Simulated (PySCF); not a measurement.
**GeH2Cl (SMILES [Cl][GeH2]) at UPBE/STO-3G**

What is the energy change on altering one bond length of GeH2Cl at UPBE/STO-3G? The job is set up through a Python script.

Program for the calculation: PySCF 2.14.0.

7 further runs of the same task are left out: 7 set aside as unsound or not needed.

## (1) The system as given

GeH2Cl: 4 atoms, total charge 0, spin state doublet. As SMILES, `[Cl][GeH2]`. Geometry: relaxed at PBE0-D4/def2-TZVP.

Bond lengths: Cl1–Ge2 2.156 Å, Ge2–H3 1.546 Å, Ge2–H4 1.546 Å. Angles: Cl1–Ge2–H3 106.8°, Cl1–Ge2–H4 106.8°, H3–Ge2–H4 112.3°.

## (2) A single-point energy at UPBE/STO-3G

calc.py

```python
from pyscf import gto, dft

mol = gto.M(
    atom=[
    ('Cl', (-1.562900, 0.305200, 0.993500)),
    ('Ge', (0.106700, -0.451100, -0.141600)),
    ('H', (0.072700, 0.259600, -1.514200)),
    ('H', (1.383400, -0.113700, 0.662300)),
],
    max_memory=1860,
    verbose=3,
    spin=1,
    basis='sto-3g',
)

myscf = dft.UKS(mol, xc='pbe')
myscf.conv_tol = 1e-10
myscf.grids.level = 5
myscf.kernel()
if not myscf.converged:
    myscf = myscf.newton().run(myscf.mo_coeff, myscf.mo_occ)

e_final = myscf.e_tot
print(f'total energy: {e_final:.8f} hartree')
```

Launch:

```bash
$ OMP_NUM_THREADS=1 python calc.py
```

Log:

```text
WARN: HOMO -0.401814335501621 >= LUMO -0.40181433550162

WARN: HOMO 0.0959695587790192 >= LUMO 0.0962318495429728

converged SCF energy = -2508.83021710534  <S^2> = 0.75082344  2S+1 = 2.0008233
total energy: -2508.83021711 hartree
```

Run time: 5.7 s. Hardware: 1 thread of Arm Neoverse V1, shared host; peak memory 0.24 GiB.

## (3) The distorted shape

start.xyz

```xyz
4
ClGeH2
Cl    -1.522100    -0.547632     2.640604
Ge     0.147500    -1.303932     1.505504
H      0.072700     0.259600    -1.514200
H      1.424200    -0.966532     2.309404
```

run.py

```python
from pyscf import gto, dft

mol = gto.Mole()
mol.atom = 'start.xyz'
mol.spin = 1
mol.verbose = 4
mol.basis = 'sto-3g'
mol.max_memory = 1860
mol.build()

myscf = dft.UKS(mol, xc='pbe')
myscf.conv_tol = 1e-10
myscf.grids.level = 5
myscf.kernel()
if not myscf.converged:
    myscf = myscf.newton().run(myscf.mo_coeff, myscf.mo_occ)

e_final = myscf.e_tot
print('E = %.10f Eh' % e_final)
```

Launch:

```bash
$ OMP_NUM_THREADS=1 python run.py
```

Log:

```text
PySCF version 2.14.0

[INPUT] num. atoms = 4
[INPUT] num. electrons = 51
[INPUT] charge = 0
[INPUT] spin (= nelec alpha-beta = 2S) = 1
[INPUT] symmetry False subgroup None
[INPUT] Mole.unit = angstrom
[INPUT] Symbol           X                Y                Z      unit          X                Y                Z       unit  Magmom
[INPUT]  1 Cl    -1.522100000000  -0.547632000000   2.640604000000 AA   -2.876352134200  -1.034874497048   4.990018363431 Bohr   0.0
[INPUT]  2 Ge     0.147500000000  -1.303932000000   1.505504000000 AA    0.278734603373  -2.464074365056   2.844990239437 Bohr   0.0
[INPUT]  3 H      0.072700000000   0.259600000000  -1.514200000000 AA    0.137383089256   0.490572901937  -2.861423297816 Bohr   0.0
[INPUT]  4 H      1.424200000000  -0.966532000000   2.309404000000 AA    2.691347946606  -1.826480770628   4.364141070975 Bohr   0.0

[... 44 lines left out ...]
WARN: HOMO -0.356410486799262 >= LUMO -0.356410486799261
[... 98 lines left out ...]
converged SCF energy = -2508.68009293413  <S^2> = 0.83476426  2S+1 = 2.0830403
E = -2508.6800929341 Eh
```

Wall time 12 s (1 thread of Arm Neoverse V1, shared host); peak memory 0.24 GiB.

## (4) Outcome

Level: UPBE/STO-3G.

| quantity | value |
| --- | --- |
| first shape: total energy | -2508.83022 Eh |
| first shape: dipole moment | 2.16 D |
| first shape: HOMO energy (highest over α and β) | -3.03 eV |
| first shape: LUMO energy (lowest over α and β) | -1.74 eV |
| first shape: ⟨S²⟩ | 0.751 |
| distorted shape: total energy | -2508.68009 Eh |
| distorted shape: dipole moment | 1.75 D |
| distorted shape: HOMO energy (highest over α and β) | -1.79 eV |
| distorted shape: LUMO energy (lowest over α and β) | -1.31 eV |
| distorted shape: ⟨S²⟩ | 0.835 |
| energy change with the Ge2–H3 bond stretched from 1.546 to 3.401 Å | 4.085 eV |

In words: With the Ge2–H3 bond stretched from 1.546 to 3.401 Å the energy rises by 4.09 eV (394 kJ/mol). The first shape isn't relaxed at this level, so the change isn't measured from a minimum. The minimal basis adds a large error of its own. Mulliken charges (first shape) run from -0.27 on Cl1 to +0.37 on Ge2; they depend strongly on the basis. Mulliken charges (distorted shape) run from -0.27 on Cl1 to +0.38 on Ge2.
